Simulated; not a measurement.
# CH8AlNSi: geometry optimisation

Aim: relax CH8AlNSi at this level.

Program: an electronic-structure code. Level of theory: RKS wB97X-V/def2-SVP. These are calculated values, not measurements.

**1. The system as given**

SMILES `[CH3][Al]([NH2])[SiH3]`, 12 atoms, charge 0, spin multiplicity 1.

Atoms are counted from 1 here; the program's logs count them from 0.

Bond lengths: C1–Al2 1.967 Å, C1–H5 1.111 Å, C1–H6 1.110 Å, C1–H7 1.111 Å, Al2–N3 1.791 Å, Al2–Si4 2.460 Å, N3–H8 1.023 Å, N3–H9 1.024 Å, Si4–H10 1.512 Å, Si4–H11 1.512 Å, Si4–H12 1.511 Å. Angles: Al2–C1–H5 111.1°, Al2–C1–H6 112.6°, Al2–C1–H7 111.0°, H5–C1–H6 107.7°, H5–C1–H7 106.4°, H6–C1–H7 107.7°, C1–Al2–N3 119.4°, C1–Al2–Si4 124.8°, N3–Al2–Si4 115.8°, Al2–N3–H8 125.2°, Al2–N3–H9 125.3°, H8–N3–H9 109.5°, Al2–Si4–H10 112.1°, Al2–Si4–H11 112.4°, Al2–Si4–H12 112.5°, H10–Si4–H11 106.1°, H10–Si4–H12 106.6°, H11–Si4–H12 106.7°.

Geometry (Å):

```xyz
12
charge 0, multiplicity 1
C    -1.01638    1.77060    0.10836
Al   -0.05060    0.06971    0.31415
N     0.26772   -0.56686    1.95724
Si    0.79674   -1.29895   -1.54638
H    -1.95047    1.63166   -0.47709
H    -1.29277    2.22534    1.08219
H    -0.40339    2.51075   -0.44923
H     0.75889   -1.43939    2.16656
H    -0.01766   -0.11646    2.83099
H     1.80431   -0.55098   -2.38966
H    -0.30197   -1.73075   -2.49051
H     1.48248   -2.55986   -1.07262
```

**2. Relaxation**

The input, input.yaml:

```yaml
crystal:
  periodic: [false, false, false]
  atoms:
    - { symbol: C, position_ang: [-1.016384, 1.770597, 0.10836] }
    - { symbol: Al, position_ang: [-0.050597, 0.069705, 0.314151] }
    - { symbol: "N", position_ang: [0.267723, -0.566856, 1.957243] }
    - { symbol: Si, position_ang: [0.796736, -1.298951, -1.546385] }
    - { symbol: H, position_ang: [-1.950475, 1.631658, -0.477087] }
    - { symbol: H, position_ang: [-1.29277, 2.225339, 1.082186] }
    - { symbol: H, position_ang: [-0.403389, 2.510749, -0.44923] }
    - { symbol: H, position_ang: [0.758892, -1.439393, 2.166563] }
    - { symbol: H, position_ang: [-0.017655, -0.116461, 2.830985] }
    - { symbol: H, position_ang: [1.804309, -0.550985, -2.389663] }
    - { symbol: H, position_ang: [-0.301971, -1.730747, -2.490506] }
    - { symbol: H, position_ang: [1.482481, -2.559857, -1.072618] }
basis:
  gaussian: { orbitals: def2-SVP }
hamiltonian:
  xc: { name: wB97X-V }
output:
  forces: true
relax:
  f_tol: 0.003
  max_steps: 120
```

On the command line:

```
$ dft run input.yaml --threads 1 --pin off --max-ram 2560MiB --backend cpu --events-out ev --progress --plain --runs-dir out
```

What it wrote:

```text
Warning: RAYON_NUM_THREADS=1 ignored (pool sized by the plan → 1); use --threads N
The last accepted step is kept in <dir> (removed where the run ends without a failure and the disk answers)
Engine: dft, x86_64-unknown-linux-gnu
Functional definition: wB97X-V
  parameter omega = 0.3/bohr
  parameter cx = 0.167
  parameter cx1 = 0.603
  parameter cx2 = 1.194
  parameter css0 = 0.556
  parameter css1 = -0.257
  parameter cos0 = 1.219
  parameter cos1 = -1.850
  parameter b = 6.0
  parameter c = 0.01
  exchange = spin_sum(e_x_unif_sr(omega)*poly(b97_u_x, 1 - cx, cx1, cx2)) + cx*exact_x_sr(omega) + exact_x_lr(omega)
  correlation = spin_sum(e_c_pw_same_spin*poly(b97_u_same, css0, css1))
      + integral(e_c_pw_opposite_spin*poly(b97_u_opposite, cos0, cos1)) + vv10(b, c)
1106 factors; integrals over basis functions are off by at most 3.6e-4 eV
397 factors; integrals over basis functions are off by at most 4.7e-7 eV
mean field evaluation 1: about -17117.2995 eV, gradient 5.2e1 eV
mean field evaluation 2: about -17118.1856 eV, gradient 4.9e1 eV
mean field evaluation 4: about -17123.3718 eV, gradient 2.0e0 eV
mean field evaluation 8: about -17123.3947 eV, gradient 4.7e-2 eV
mean field evaluation 16: about -17123.3947 eV, gradient 2.8e-5 eV
mean field -17123.39466557 eV, -629.2731473060 hartree, gradient 2.8e-5 eV, S^2 0.000000; 0 other end points of the search recorded, 0 dependent functions left out
the calculation of the forces begins
reference -17123.39466347 eV, -629.2731472287 hartree; 24, 24 occupied and 80, 80 virtual orbitals, 1106 factors
relax step   1: F+E_penalty+E_count = -17123.39466557 eV  Δ(F+E_penalty+E_count) = +0.000e0 eV  max|allowed force component| = 2.791e-1 eV/Å  Δτ_max = 0.0000 Å  (25 SCF iters, accepted)
these checks for a lower state are left out or cut short: starts, cluster_reference, orbital_swaps, neighbouring_geometries, increment
1106 factors; integrals over basis functions are off by at most 3.6e-4 eV
397 factors; integrals over basis functions are off by at most 4.7e-7 eV
mean field -17123.40495822 eV, -629.2735255538 hartree, gradient 2.9e-5 eV, S^2 0.000000; 0 other end points of the search recorded, 0 dependent functions left out
the calculation of the forces begins
reference -17123.40495612 eV, -629.2735254766 hartree; 24, 24 occupied and 80, 80 virtual orbitals, 1106 factors
relax step   2: F+E_penalty+E_count = -17123.40495822 eV  Δ(F+E_penalty+E_count) = -1.029e-2 eV  max|allowed force component| = 1.193e-1 eV/Å  Δτ_max = 0.0311 Å  (26 SCF iters, accepted)
these checks for a lower state are left out or cut short: starts, cluster_reference, orbital_swaps, neighbouring_geometries, increment
1106 factors; integrals over basis functions are off by at most 3.5e-4 eV
397 factors; integrals over basis functions are off by at most 4.7e-7 eV
mean field -17123.40615780 eV, -629.2735696375 hartree, gradient 3.0e-5 eV, S^2 0.000000; 0 other end points of the search recorded, 0 dependent functions left out
the calculation of the forces begins
reference -17123.40615570 eV, -629.2735695604 hartree; 24, 24 occupied and 80, 80 virtual orbitals, 1106 factors
relax step   3: F+E_penalty+E_count = -17123.40615780 eV  Δ(F+E_penalty+E_count) = -1.200e-3 eV  max|allowed force component| = 3.798e-2 eV/Å  Δτ_max = 0.0203 Å  (26 SCF iters, accepted)
these checks for a lower state are left out or cut short: starts, cluster_reference, orbital_swaps, neighbouring_geometries, increment
1106 factors; integrals over basis functions are off by at most 3.5e-4 eV
397 factors; integrals over basis functions are off by at most 4.7e-7 eV
mean field -17123.40642363 eV, -629.2735794068 hartree, gradient 3.1e-5 eV, S^2 0.000000; 0 other end points of the search recorded, 0 dependent functions left out
the calculation of the forces begins
reference -17123.40642153 eV, -629.2735793296 hartree; 24, 24 occupied and 80, 80 virtual orbitals, 1106 factors
relax step   4: F+E_penalty+E_count = -17123.40642363 eV  Δ(F+E_penalty+E_count) = -2.658e-4 eV  max|allowed force component| = 1.839e-2 eV/Å  Δτ_max = 0.0143 Å  (26 SCF iters, accepted)
these checks for a lower state are left out or cut short: starts, cluster_reference, orbital_swaps, neighbouring_geometries, increment
1106 factors; integrals over basis functions are off by at most 3.5e-4 eV
397 factors; integrals over basis functions are off by at most 4.7e-7 eV
mean field evaluation 32: about -17123.3947 eV, gradient 3.9e-1 eV
mean field -17123.40654726 eV, -629.2735839501 hartree, gradient 2.3e-5 eV, S^2 0.000000; 0 other end points of the search recorded, 0 dependent functions left out
the calculation of the forces begins
reference -17123.40654517 eV, -629.2735838730 hartree; 24, 24 occupied and 80, 80 virtual orbitals, 1106 factors
relax step   5: F+E_penalty+E_count = -17123.40654726 eV  Δ(F+E_penalty+E_count) = -1.236e-4 eV  max|allowed force component| = 8.385e-3 eV/Å  Δτ_max = 0.0064 Å  (23 SCF iters, accepted)
these checks for a lower state are left out or cut short: starts, cluster_reference, orbital_swaps, neighbouring_geometries, increment
1106 factors; integrals over basis functions are off by at most 3.5e-4 eV
397 factors; integrals over basis functions are off by at most 4.7e-7 eV
mean field -17123.40657540 eV, -629.2735849840 hartree, gradient 3.4e-5 eV, S^2 0.000000; 0 other end points of the search recorded, 0 dependent functions left out
the calculation of the forces begins
reference -17123.40657330 eV, -629.2735849068 hartree; 24, 24 occupied and 80, 80 virtual orbitals, 1106 factors
relax step   6: F+E_penalty+E_count = -17123.40657540 eV  Δ(F+E_penalty+E_count) = -2.813e-5 eV  max|allowed force component| = 3.366e-3 eV/Å  Δτ_max = 0.0022 Å  (20 SCF iters, accepted)
these checks for a lower state are left out or cut short: starts, cluster_reference, orbital_swaps, neighbouring_geometries, increment
1106 factors; integrals over basis functions are off by at most 3.5e-4 eV
397 factors; integrals over basis functions are off by at most 4.7e-7 eV
mean field -17123.40662751 eV, -629.2735868991 hartree, gradient 8.3e-6 eV, S^2 0.000000; 0 other end points of the search recorded, 0 dependent functions left out
the calculation of the forces begins
reference -17123.40662541 eV, -629.2735868219 hartree; 24, 24 occupied and 80, 80 virtual orbitals, 1106 factors
relax step   7: F+E_penalty+E_count = -17123.40662751 eV  Δ(F+E_penalty+E_count) = -5.211e-5 eV  max|allowed force component| = 3.592e-3 eV/Å  Δτ_max = 0.0075 Å  (24 SCF iters, accepted)
these checks for a lower state are left out or cut short: starts, cluster_reference, orbital_swaps, neighbouring_geometries, increment
1106 factors; integrals over basis functions are off by at most 3.5e-4 eV
397 factors; integrals over basis functions are off by at most 4.7e-7 eV
mean field -17123.40663666 eV, -629.2735872353 hartree, gradient 8.6e-5 eV, S^2 0.000000; 0 other end points of the search recorded, 0 dependent functions left out
the calculation of the forces begins
reference -17123.40663456 eV, -629.2735871581 hartree; 24, 24 occupied and 80, 80 virtual orbitals, 1106 factors
relax step   8: F+E_penalty+E_count = -17123.40663666 eV  Δ(F+E_penalty+E_count) = -9.149e-6 eV  max|allowed force component| = 1.844e-3 eV/Å  Δτ_max = 0.0045 Å  (20 SCF iters, accepted)
1106 factors; integrals over basis functions are off by at most 3.5e-4 eV
397 factors; integrals over basis functions are off by at most 4.7e-7 eV
mean field evaluation 64: about -17123.4066 eV, gradient 2.3e-3 eV
mean field -17123.40663666 eV, -629.2735872353 hartree, gradient 8.6e-5 eV, S^2 0.000000; 1 other end points of the search recorded, 0 dependent functions left out
the calculation of the forces begins
reference -17123.40663456 eV, -629.2735871581 hartree; 24, 24 occupied and 80, 80 virtual orbitals, 1106 factors
Total energy: -17123.40663456 eV, -629.2735871581 hartree
Atom 0 at    -1.003221     1.750470     0.099139 Å, force    -0.000422     0.000537    -0.000114 eV/Å
Atom 1 at    -0.041027     0.059612     0.331966 Å, force    -0.000698     0.000814    -0.000672 eV/Å
Atom 2 at     0.265405    -0.566113     1.967881 Å, force     0.000241     0.000148    -0.001423 eV/Å
Atom 3 at     0.791190    -1.286494    -1.546110 Å, force    -0.000437     0.000577     0.000547 eV/Å
Atom 4 at    -1.925006     1.605025    -0.492794 Å, force     0.000230    -0.000020     0.000127 eV/Å
Atom 5 at    -1.293128     2.216190     1.056663 Å, force     0.000096    -0.000288    -0.000095 eV/Å
Atom 6 at    -0.390887     2.483913    -0.456055 Å, force     0.000114     0.000063     0.000235 eV/Å
Atom 7 at     0.753839    -1.431175     2.180932 Å, force     0.000132    -0.000536     0.001844 eV/Å
Atom 8 at    -0.019674    -0.115671     2.833348 Å, force     0.000051    -0.000266     0.000589 eV/Å
Atom 9 at     1.780325    -0.529420    -2.380325 Å, force    -0.000339    -0.000977    -0.000082 eV/Å
Atom 10 at    -0.314288    -1.700767    -2.470036 Å, force     0.001060    -0.000369     0.000193 eV/Å
Atom 11 at     1.473372    -2.540771    -1.090610 Å, force    -0.000027     0.000316    -0.001150 eV/Å
Dipole moment:    -0.066083     0.093592     0.384521 e Å
```

Run time: 4.8 min. Hardware: 1 thread of Intel Xeon at 2.50GHz (Skylake/Cascade Lake), shared host; peak memory 0.33 GiB.

Energy and force along the way:

| step | energy from step 1 (eV) | largest force component (eV/Å) |
| --- | --- | --- |
| 1 | 0.0000 | 0.2791 |
| 2 | -0.0103 | 0.1193 |
| 3 | -0.0115 | 0.0380 |
| 4 | -0.0118 | 0.0184 |
| 5 | -0.0119 | 0.0084 |
| 6 | -0.0119 | 0.0034 |
| 7 | -0.0120 | 0.0036 |
| 8 | -0.0120 | 0.0018 |

Bond lengths before and after, largest changes first:

| bond | before (Å) | after (Å) | change (Å) |
| --- | --- | --- | --- |
| Si4–H12 | 1.511 | 1.499 | -0.013 |
| Si4–H10 | 1.512 | 1.499 | -0.013 |
| Al2–N3 | 1.791 | 1.778 | -0.013 |
| Si4–H11 | 1.512 | 1.499 | -0.012 |
| C1–Al2 | 1.967 | 1.959 | -0.007 |
| N3–H9 | 1.024 | 1.016 | -0.007 |
| N3–H8 | 1.023 | 1.016 | -0.007 |
| C1–H6 | 1.110 | 1.104 | -0.006 |

**3. What came out**

| quantity | value |
| --- | --- |
| energy gained | 0.0120 eV |
| root mean square move | 0.026 Å |
| dipole moment | 1.93 D |

In words: Bond lengths: C1–Al2 1.959 Å, C1–H5 1.105 Å, C1–H6 1.104 Å, C1–H7 1.105 Å, Al2–N3 1.778 Å, Al2–Si4 2.456 Å, N3–H8 1.016 Å, N3–H9 1.016 Å, Si4–H10 1.499 Å, Si4–H11 1.499 Å, Si4–H12 1.499 Å. Angles: Al2–C1–H5 111.1°, Al2–C1–H6 113.0°, Al2–C1–H7 111.1°, H5–C1–H6 107.5°, H5–C1–H7 106.3°, H6–C1–H7 107.5°, C1–Al2–N3 119.8°, C1–Al2–Si4 123.3°, N3–Al2–Si4 116.9°, Al2–N3–H8 125.1°, Al2–N3–H9 125.4°, H8–N3–H9 109.5°, Al2–Si4–H10 111.9°, Al2–Si4–H11 111.9°, Al2–Si4–H12 112.4°, H10–Si4–H11 106.4°, H10–Si4–H12 106.9°, H11–Si4–H12 107.0°. No frequencies were computed here.
